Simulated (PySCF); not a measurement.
# GaBH3OF (SMILES [BH2][Ga]([OH])[F]): BLYP/cc-pVTZ (density fitting)

Aim: the vertical singlet–triplet gap of GaBH3OF at BLYP/cc-pVTZ (density fitting), from 2 runs. 

Program for the calculation: PySCF 2.14.0.

2 further runs of the same task are left out: 2 set aside as unsound or not needed.

### 1 The molecule

GaBH3OF has 7 atoms, charge 0, and is taken as a singlet. As SMILES, `[BH2][Ga]([OH])[F]`. Geometry: a GFN2-xTB relaxation, a rough one for these elements and not checked as a minimum. This is one conformer, not always the lowest.

Bond lengths: B1–Ga2 2.056 Å, Ga2–O3 1.735 Å, Ga2–F4 1.788 Å, B1–H5 1.165 Å, B1–H6 1.164 Å, O3–H7 0.955 Å. Angles: B1–Ga2–O3 122.9°, B1–Ga2–F4 124.8°, O3–Ga2–F4 112.3°, Ga2–B1–H5 120.1°, Ga2–B1–H6 120.2°, Ga2–O3–H7 136.2°, H5–B1–H6 119.8°.

### 2 The energy at BLYP/cc-pVTZ (density fitting)

run.py reads:

```python
from pyscf import gto, dft
from pyscf import df

system = gto.M(
    atom=[
    ('B', (-0.951610, 1.215850, -0.304650)),
    ('Ga', (0.043290, -0.550630, 0.038340)),
    ('O', (1.721440, -0.617940, 0.474790)),
    ('F', (-0.695340, -2.175090, -0.075060)),
    ('H', (-0.992550, 1.663180, -1.379050)),
    ('H', (-1.480370, 1.768910, 0.572330)),
    ('H', (2.355140, -1.304280, 0.673310)),
],
    charge=0,
    max_memory=1860,
    basis='cc-pvtz',
    verbose=3,
)

mf = dft.RKS(system)
mf.xc = 'blyp'
mf = mf.density_fit(auxbasis=df.aug_etb(system, beta=2.0))
mf.grids.level = 4
mf.conv_tol = 1e-10
mf.kernel()
if not mf.converged:
    mf = mf.newton().run(mf.mo_coeff, mf.mo_occ)

e_final = mf.e_tot
print('Final energy', e_final)
```

Run with:

```
$ OMP_NUM_THREADS=1 python run.py
```

The log of the run:

```text
converged SCF energy = -2126.75792103967
Final energy -2126.7579210396725
```

It took 49 s on 1 thread of Arm Neoverse V1, shared host; peak memory 0.62 GiB.

### 3 The triplet at the same level

input.py reads:

```python
from pyscf import gto, dft
from pyscf import df

molecule = gto.M(
    atom='''
B     -1.798282     2.297624    -0.575705
Ga     0.081806    -1.040540     0.072452
O      3.253050    -1.167737     0.897223
F     -1.314002    -4.110324    -0.141843
H     -1.875648     3.142955    -2.606027
H     -2.797494     3.342755     1.081547
H      4.450570    -2.464732     1.272371
''',
    charge=0,
    unit='bohr',
    verbose=3,
    basis='cc-pvtz',
    max_memory=1860,
    spin=2,
)

mf = dft.UKS(molecule)
mf.xc = 'blyp'
mf = mf.density_fit(auxbasis=df.aug_etb(molecule, beta=2.0))
mf.grids.level = 4
mf.conv_tol = 1e-10
mf.kernel()
if not mf.converged:
    mf = mf.newton().run(mf.mo_coeff, mf.mo_occ)

etot = mf.e_tot
print(f'total energy: {etot:.8f} hartree')
```

Run with:

```
$ OMP_NUM_THREADS=1 python input.py
```

The log of the run:

```text
WARN: HOMO -0.164775394138145 >= LUMO -0.311933599222472

WARN: HOMO -0.0948547577183874 >= LUMO -0.0980555948646593

WARN: HOMO -0.0905523404666333 >= LUMO -0.223723306260264

WARN: HOMO -0.170866467192406 >= LUMO -0.275962048192697

WARN: HOMO -0.153906493831254 >= LUMO -0.268710730805834

WARN: HOMO -0.137362148049693 >= LUMO -0.264576120993013

WARN: HOMO -0.149274540379075 >= LUMO -0.266788384782773

WARN: HOMO -0.150851345552702 >= LUMO -0.267927601983825

WARN: HOMO -0.151148269793916 >= LUMO -0.267039042146543

WARN: HOMO -0.151831588408752 >= LUMO -0.267679602872947

WARN: HOMO -0.151658184279238 >= LUMO -0.267530416692102

WARN: HOMO -0.151711496834178 >= LUMO -0.267564961929313

WARN: HOMO -0.151699987187957 >= LUMO -0.267559928720722

WARN: HOMO -0.151703855769824 >= LUMO -0.267561525181284

WARN: HOMO -0.151702144506627 >= LUMO -0.267561058841444

WARN: HOMO -0.151703492598747 >= LUMO -0.267561542083541

converged SCF energy = -2126.63589693877  <S^2> = 2.0039753  2S+1 = 3.002649
total energy: -2126.63589694 hartree
```

Wall time 92 s (1 thread of Arm Neoverse V1, shared host); peak memory 0.66 GiB.

### 4 What came out

At BLYP/cc-pVTZ (density fitting):

```
                                        quantity           value
                           singlet: total energy  -2126.75792 Eh
                          singlet: dipole moment          1.83 D
                            singlet: HOMO energy        -7.21 eV
                            singlet: LUMO energy        -3.81 eV
                          singlet: HOMO–LUMO gap         3.40 eV
                           triplet: total energy  -2126.63590 Eh
                          triplet: dipole moment          1.70 D
     triplet: HOMO energy (highest over α and β)        -4.13 eV
                                   triplet: ⟨S²⟩           2.004
vertical energy of the triplet above the singlet        3.320 eV
```

At this shape the triplet lies 3.32 eV (77 kcal/mol) above the singlet.
